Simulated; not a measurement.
# Ta3W: from a guess to a relaxed structure, part 4 of 4

Aim: relax a trial structure of Ta3W and see where it ends.

DFT PBE, scalar-relativistic, plane waves, PAW. Earlier steps stand in the parts before.

### 7 Summary of results

The summary covers parts 1 to 4. Changes of volume or cell count from the first structure of part 1.

```
                              quantity                                                                       value
symmetry at the end (tolerance 0.05 Å)                                                   space group Cmmm (No. 65)
                     conventional cell  a = 5.072 Å, b = 10.104 Å, c = 3.037 Å, α = 90.00°, β = 90.00°, γ = 90.00°
                                volume                                                               19.45 Å³/atom
              energy over the elements                                                               +0.85 eV/atom
                       gap on the mesh                                                                none (metal)
```

**Reading.** The space group Cmmm (No. 65) is kept, and the volume per atom shrinks by 4.4 % from the first guess. The formation energy is positive, so the separate elements lie lower. No finished test with a distortion of lower symmetry is shown, so the end may be a saddle point. Spin-orbit coupling is left out for Ta, W.

Timing: 5 of the runs behind this (inputs of 4 atoms) took 5.5 s to 7.6 min of wall time each (median 31 s), on one thread of Arm Neoverse V1. Of these: PBE single point, 5.5 s; PBE cell relaxation (3 runs), 21 s to 7.6 min each. This isn't a like-for-like benchmark. The hosts were shared, so the times are rough. The program was a development build.
